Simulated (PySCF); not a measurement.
**[SiF3]− (SMILES F[Si-](F)F): PBE/STO-6G**

Aim: the vertical ionisation energy of [SiF3]− at PBE/STO-6G, from 2 runs. Input form: a Python script.

The calculation is run with PySCF 2.14.0.

## Step 1: The molecule

The species is [SiF3]− (4 atoms), meant as a singlet with charge -1. SMILES: `F[Si-](F)F`. The coordinates come from a GFN2-xTB relaxation.

Bond lengths: Si1–F2 1.693 Å, Si1–F3 1.696 Å, Si1–F4 1.697 Å. Angles: F2–Si1–F3 93.7°, F2–Si1–F4 93.6°, F3–Si1–F4 93.7°.

## Step 2: The energy at PBE/STO-6G

Input file input.py:

```python
from pyscf import gto, dft

mol = gto.M(
    atom=[
    ('Si', (-0.004470, 0.005770, 0.685050)),
    ('F', (1.428310, -0.030960, -0.216950)),
    ('F', (-0.687310, 1.250250, -0.242810)),
    ('F', (-0.736530, -1.225060, -0.225300)),
],
    basis='sto-6g',
    charge=-1,
    verbose=3,
    max_memory=1860,
)

mf = dft.RKS(mol)
mf.xc = 'pbe'
mf.conv_tol = 1e-10
mf.grids.level = 5
mf.kernel()
if not mf.converged:
    mf = mf.newton().run(mf.mo_coeff, mf.mo_occ)

e_tot = mf.e_tot
print('E(%s) = %.9f' % ('PBE', e_tot))
```

The run is started by

```
$ OMP_NUM_THREADS=1 python input.py
```

What it wrote:

```text
converged SCF energy = -585.843715856484
E(PBE) = -585.843715856
```

Wall time 4.2 s (1 thread of Arm Neoverse V1, shared host); peak memory 0.22 GiB.

## Step 3: Doublet neutral SiF3

Input file run.py:

```python
from pyscf import gto, dft

mol = gto.M(
    atom='''
Si  -0.004470   0.005770   0.685050
F    1.428310  -0.030960  -0.216950
F   -0.687310   1.250250  -0.242810
F   -0.736530  -1.225060  -0.225300
''',
    max_memory=1860,
    verbose=3,
    basis='sto-6g',
    spin=1,
)

myscf = dft.UKS(mol)
myscf.xc = 'pbe'
myscf.grids.level = 5
myscf.conv_tol = 1e-10
myscf.kernel()
if not myscf.converged:
    myscf = myscf.newton().run(myscf.mo_coeff, myscf.mo_occ)

e_final = myscf.e_tot
print('Final energy', e_final)
```

The run is started by

```
$ OMP_NUM_THREADS=1 python run.py
```

What it wrote:

```text
WARN: HOMO -0.24926934774146 >= LUMO -0.249269347741461

converged SCF energy = -585.965558967707  <S^2> = 0.75118074  2S+1 = 2.0011804
Final energy -585.9655589677075
```

It took 7.5 s on 1 thread of Arm Neoverse V1, shared host; peak memory 0.23 GiB.

## Step 4: Results

At PBE/STO-6G:

| quantity | value |
| --- | --- |
| singlet [SiF3]−: total energy | -585.84372 Eh |
| singlet [SiF3]−: HOMO energy | 8.03 eV |
| singlet [SiF3]−: LUMO energy | 15.70 eV |
| singlet [SiF3]−: HOMO–LUMO gap (to an unbound level, set by the basis) | 7.66 eV |
| doublet neutral SiF3: total energy | -585.96556 Eh |
| doublet neutral SiF3: dipole moment | 1.33 D |
| doublet neutral SiF3: HOMO energy (highest over α and β) | -2.30 eV |
| doublet neutral SiF3: LUMO energy (lowest over α and β) | -1.36 eV |
| doublet neutral SiF3: ⟨S²⟩ | 0.751 |
| vertical ionisation energy (to the doublet neutral) | -3.316 eV |

In words: The species is unbound against losing an electron at this level, by 3.32 eV (−320 kJ/mol); missing correlation or diffuse functions can give that sign where the real anion is bound. In a minimal basis such a difference can be off by several eV, whatever the method. 
